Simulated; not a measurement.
# Y3Rh: the cost of one run

Program: an electronic-structure code. Level of theory: DFT PBE, scalar-relativistic, plane waves, PAW. These are calculated values, not measurements.

**1. The system as given**

Symmetry: Fm-3m, No. 225, cubic system. Conventional cell: a = 7.759 Å, b = 7.759 Å, c = 7.759 Å, α = 90.00°, β = 90.00°, γ = 90.00°. Y (site symmetry m-3m) is surrounded by 8 Y at 3.36 Å. Y (site symmetry -43m) is surrounded by 4 Y at 3.36 Å and 4 Rh at 3.36 Å. Around Rh (site symmetry m-3m) lie 8 Y at 3.36 Å.

As a file:

```
Y Rh
1.0
     0.00000    3.87952    3.87952
     3.87952    0.00000    3.87952
     3.87952    3.87952    0.00000
Y Rh
3 1
Direct
  0.50000 0.50000 0.50000
  0.25000 0.25000 0.25000
  0.75000 0.75000 0.75000
  0.00000 0.00000 0.00000
```

This is candidate A: anti-BiF3 (D0_3) type (Fm-3m, No. 225).

(A quick probe on a coarse mesh, which set the mesh and smearing, is not shown.)

**3. Coarse relaxation (candidate A)**

Contents of input.yaml:

```yaml
crystal:
  lattice:
    - [0.0, 3.8795239731, 3.8795239731]
    - [3.8795239731, 0.0, 3.8795239731]
    - [3.8795239731, 3.8795239731, 0.0]
  atoms:
    - { symbol: "Y", position: [0.5, 0.5, 0.5] }
    - { symbol: "Y", position: [0.25, 0.25, 0.25] }
    - { symbol: "Y", position: [0.75, 0.75, 0.75] }
    - { symbol: Rh, position: [0.0, 0.0, 0.0] }
basis:
  ecutwfc: 420
kpoints:
  mp_grid: { grid: [4, 4, 4] }
hamiltonian:
  xc: pbe
scf:
  occupations: { method: gaussian, width: 0.1 }
  lower_state_search: "off"
output:
  forces: true
  stress: true
  eigenvalues: true
relax:
  adjacent_minimum: "off"
  f_tol: 0.04
  max_steps: 70
  cell: { stress_tol: 0.4 }
```

Launch:

```
> dft run input.yaml --threads 1 --pin off --max-ram 2560MiB --backend cpu --events-out ev --progress --plain --runs-dir out
```

**Question.** How long does this run take on 1 thread of Intel Xeon Platinum 8375C at 2.90GHz (Ice Lake), shared host, and how much memory does it need?

About 5.6 s, with a peak of 0.43 GiB.
